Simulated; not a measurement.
# C2H6OSn: molecular dynamics, part 2 of 2

Aim: follow the molecule's vibrations and see whether its bonds hold. The start is relaxed first. Runs: 150 steps of 0.5 fs under a Langevin thermostat at 200 K; 150 steps of 0.5 fs under a Nosé-Hoover thermostat at 400 K. SMILES of the start: C[C](=O)[SnH3].

RHF/def2-SVP.

## (9) The output, continued: dynamics from the last frame of an earlier run

The log, continued, cut to the lines that bear on the results:

```text
md step    75: t =    37.50 fs  T =   237.9 K  F+E_penalty+E_count = -9993.66207274 eV  E_kin = 0.246030 eV  conserved = -9993.42829529 eV  (28 SCF iters)
[...]
md step    94: t =    47.00 fs  T =   319.2 K  F+E_penalty+E_count = -9993.73830007 eV  E_kin = 0.330044 eV  conserved = -9993.42909278 eV  (29 SCF iters)
[...]
md step   113: t =    56.50 fs  T =   295.0 K  F+E_penalty+E_count = -9993.70308171 eV  E_kin = 0.305064 eV  conserved = -9993.42929329 eV  (29 SCF iters)
[...]
md step   132: t =    66.00 fs  T =   407.3 K  F+E_penalty+E_count = -9993.80559848 eV  E_kin = 0.421222 eV  conserved = -9993.42913474 eV  (28 SCF iters)
[...]
md step   149: t =    74.50 fs  T =   211.0 K  F+E_penalty+E_count = -9993.58980474 eV  E_kin = 0.218227 eV  conserved = -9993.42811215 eV  (29 SCF iters)
[...]
Atom 1 at    -0.375210    -0.217732    -0.529400 Å, force    -0.885455     1.181334    -1.673436 eV/Å
Atom 2 at    -1.155333    -0.934087    -1.087225 Å, force     0.579587     0.414991     0.322807 eV/Å
Atom 3 at     0.609595    -1.044487     1.158111 Å, force     1.122789    -0.281828     1.644852 eV/Å
Atom 4 at    -0.287518     1.951673    -0.072345 Å, force     0.016458    -0.696789    -1.006382 eV/Å
Atom 5 at     0.666625     1.443427    -1.482482 Å, force     1.369341     0.127588    -0.524928 eV/Å
Atom 6 at    -1.046653     1.436180    -1.639703 Å, force    -0.845468     0.473410    -0.578078 eV/Å
Atom 7 at     1.792815    -2.240998     0.835062 Å, force    -0.519021    -0.326293    -0.236375 eV/Å
Atom 8 at    -0.722904    -1.428939     2.187676 Å, force     0.380822    -0.186414    -0.139903 eV/Å
Atom 9 at     1.704380     0.013329     1.991116 Å, force    -0.438197     0.247381    -0.090960 eV/Å
Dipole moment:     0.255067     0.337857     0.112213 e Å
Checks for a lower state left out: stability, starts, cluster_reference, orbital_swaps, neighbouring_geometries, increment
```

Run time: 6 min. Hardware: 1 thread of Arm Neoverse V1, shared host; peak memory 0.19 GiB.

## (10) Frames and traces

One step in 11; energies are changes from step 0:

| time (fs) | T (K) | potential energy change (meV/atom) | conserved energy change (meV/atom) |
| --- | --- | --- | --- |
| 0.0 | 400 | 0.0 | 0.00 |
| 5.5 | 300 | 10.3 | 0.02 |
| 11.0 | 247 | 15.9 | 0.02 |
| 16.5 | 319 | 8.7 | 0.04 |
| 22.0 | 319 | 8.8 | 0.06 |
| 27.5 | 195 | 22.0 | 0.16 |
| 33.0 | 250 | 16.6 | 0.14 |
| 38.5 | 223 | 19.8 | 0.20 |
| 44.0 | 269 | 15.5 | 0.20 |
| 49.5 | 299 | 13.0 | 0.16 |
| 55.0 | 253 | 18.4 | 0.17 |
| 60.5 | 293 | 14.8 | 0.12 |
| 66.0 | 407 | 3.8 | 0.06 |
| 71.5 | 240 | 22.0 | 0.12 |
| 75.0 | 214 | 25.1 | 0.16 |

time (fs), T (K) and a bar:
```
      0.0        400 ##############################
      3.5        260 ###########
      6.5        265 ############
     10.0        242 #########
     13.0        176 
     16.5        319 ###################
     19.5        296 ################
     23.0        264 ############
     26.0        269 ############
     29.5        195 ###
     32.5        269 ############
     36.0        272 #############
     39.0        234 ########
     42.5        324 ####################
     45.5        296 ################
     49.0        291 ###############
     52.0        330 #####################
     55.5        268 ############
     58.5        259 ###########
     62.0        337 ######################
     65.0        377 ###########################
     68.5        311 ##################
     71.5        240 #########
     75.0        214 #####
```

## (11) Positions and forces

Extended XYZ, with forces in eV/Å:

```xyz
10
time_fs=9.5 T=225 dE=0.1830
C    -0.354    1.333   -0.958   -0.464   -1.323   -1.819
C    -0.451   -0.204   -0.607    0.569    1.525    0.413
O    -1.107   -0.914   -1.284   -0.073   -0.222   -0.106
Sn    0.629   -1.057    1.193   -0.880    0.634    0.131
H    -0.494    1.991   -0.121    0.094    0.182    0.702
H     0.602    1.604   -1.492   -0.895   -0.492    0.695
H    -1.208    1.475   -1.670    0.870    0.160    0.524
H     0.547   -2.749    1.001    0.463    0.050   -0.036
H    -0.274   -0.724    2.664    0.288   -0.003   -0.533
H     2.083   -0.133    1.282    0.028   -0.510    0.029
10
time_fs=19.0 T=276 dE=0.1334
C    -0.381    1.288   -0.994    0.884    0.586   -1.956
C    -0.471   -0.154   -0.585   -0.599   -0.979   -1.139
O    -1.102   -0.893   -1.287    0.610    0.193    1.099
Sn    0.630   -1.057    1.194   -0.319   -0.212   -0.596
H    -0.374    1.944   -0.157   -0.223    0.715    0.811
H     0.622    1.467   -1.512   -1.263   -0.408    0.635
H    -1.194    1.555   -1.739    0.951   -0.446    1.088
H     0.725   -2.758    0.964    0.231    0.275   -0.242
H    -0.229   -0.938    2.623   -0.533    0.287    0.485
H     2.098   -0.256    1.495    0.261   -0.012   -0.185
10
time_fs=28.0 T=174 dE=0.2430
C    -0.373    1.276   -1.008    0.198    0.407   -1.908
C    -0.500   -0.133   -0.597    1.048   -0.025    1.408
O    -1.089   -0.885   -1.262   -1.269   -1.880   -0.928
Sn    0.628   -1.056    1.194   -0.138    0.222    0.207
H    -0.361    1.929   -0.176    0.303    0.934    0.884
H     0.633    1.254   -1.524   -1.115    0.700    0.384
H    -1.217    1.570   -1.709    1.300   -0.489    0.720
H     1.049   -2.653    0.769   -0.345   -0.133   -0.061
H    -0.377   -0.978    2.640    0.375   -0.048   -0.629
H     2.201   -0.430    1.569   -0.357    0.312   -0.077
10
time_fs=37.5 T=238 dE=0.1813
C    -0.338    1.310   -1.001   -0.391   -0.755   -2.451
C    -0.489   -0.148   -0.563   -0.042   -0.831   -1.199
O    -1.109   -0.930   -1.246    0.914    1.453    1.419
Sn    0.626   -1.055    1.193    0.467   -0.222   -1.480
H    -0.252    2.029   -0.225   -0.324    0.594    1.026
H     0.592    1.438   -1.601   -0.360   -0.500    0.461
H    -1.160    1.532   -1.741    0.660   -0.009    1.094
H     1.139   -2.566    0.524   -0.386    0.100    0.345
H    -0.445   -1.042    2.454   -0.418   -0.196    0.702
H     2.128   -0.345    1.595   -0.119    0.365    0.081
10
time_fs=47.0 T=319 dE=0.1051
C    -0.305    1.326   -1.015   -1.454   -1.543   -0.186
C    -0.455   -0.181   -0.570    0.753    2.030    0.168
O    -1.109   -0.938   -1.188   -0.589   -0.496   -0.495
Sn    0.624   -1.054    1.185   -0.873    0.503    0.109
H    -0.319    1.987   -0.173    0.433    0.354    0.768
H     0.622    1.426   -1.574    0.038    0.157   -0.106
H    -1.197    1.615   -1.613    0.782   -0.403   -0.054
H     0.989   -2.543    0.500    0.418   -0.388    0.147
H    -0.551   -1.240    2.471    0.497    0.072   -0.371
H     1.907   -0.019    1.670   -0.005   -0.286    0.021
10
time_fs=56.0 T=285 dE=0.1508
C    -0.307    1.278   -0.996   -0.176    0.334    0.780
C    -0.402   -0.140   -0.590   -1.041   -2.122    0.103
O    -1.115   -0.940   -1.133    0.492    0.895    0.064
Sn    0.618   -1.051    1.175   -0.028   -0.071   -0.450
H    -0.211    1.862   -0.079   -0.411    0.403   -0.229
H     0.599    1.434   -1.518    1.296    0.083   -0.701
H    -1.111    1.576   -1.655   -0.445    0.116    0.108
H     1.090   -2.630    0.646    0.370    0.526    0.074
H    -0.475   -1.417    2.407   -0.379    0.162    0.224
H     1.708    0.132    1.769    0.322   -0.326    0.026
10
time_fs=65.5 T=393 dE=0.0518
C    -0.275    1.261   -0.976   -0.936    0.416    1.564
C    -0.377   -0.179   -0.580    0.155    0.443    1.104
O    -1.124   -0.928   -1.092   -0.933   -0.807   -1.094
Sn    0.611   -1.047    1.164    0.657   -0.141    0.895
H    -0.285    1.946   -0.103    0.174   -0.586   -0.353
H     0.631    1.398   -1.486    1.475    0.402   -0.925
H    -1.114    1.523   -1.588   -0.459    0.081   -0.679
H     1.501   -2.464    0.829   -0.098   -0.011   -0.240
H    -0.552   -1.448    2.367   -0.044    0.098   -0.259
H     1.716    0.048    1.890    0.010    0.104   -0.015
10
time_fs=75.0 T=214 dE=0.2508
C    -0.239    1.269   -0.969   -0.781   -0.953    2.282
C    -0.375   -0.218   -0.529   -0.885    1.181   -1.673
O    -1.155   -0.934   -1.087    0.580    0.415    0.323
Sn    0.610   -1.044    1.158    1.123   -0.282    1.645
H    -0.287    1.952   -0.072    0.017   -0.697   -1.006
H     0.667    1.443   -1.482    1.369    0.128   -0.525
H    -1.047    1.436   -1.640   -0.846    0.473   -0.578
H     1.793   -2.241    0.835   -0.519   -0.326   -0.236
H    -0.723   -1.429    2.188    0.381   -0.186   -0.140
H     1.704    0.013    1.991   -0.438    0.247   -0.091
```

On run 2: Against a set 400 K the second half averages 294 K with a spread of 49 K; 14 meV/atom has gone into potential energy, and a thermostat that acts over some 100 fs has not made it up in 75 fs. The conserved energy strays from its start by at most 0.24 meV/atom, 0.8 % of the mean kinetic energy, so a step of 0.5 fs is short enough over this time. The bonds all hold.

## (12) What came out

What follows sums up all 2 parts.

```
                                     quantity                                    value
                      relaxation of the start                 14 moves, 0.449 eV lower
                                run 1: length                      150 steps of 0.5 fs
      run 1: temperature, first and last step                            180 and 127 K
              run 1: temperature, second half             mean 110 K, from 59 to 164 K
         run 1: potential energy, second half  +13 meV/atom from this run's first step
                run 1: bonds formed or broken                                        0
                                run 2: length                      150 steps of 0.5 fs
      run 2: temperature, first and last step                            400 and 214 K
              run 2: temperature, second half            mean 294 K, from 211 to 412 K
         run 2: potential energy, second half  +14 meV/atom from this run's first step
run 2: largest change of the conserved energy                            0.24 meV/atom
                run 2: bonds formed or broken                                        0
```

**Reading.** Mean temperatures of the second halves: 110 K, 294 K. No bond formed or broke in any run. 75 fs on 10 atoms is far too short and small for converged averages. The nuclei move classically, without zero-point motion, which matters most for hydrogen.
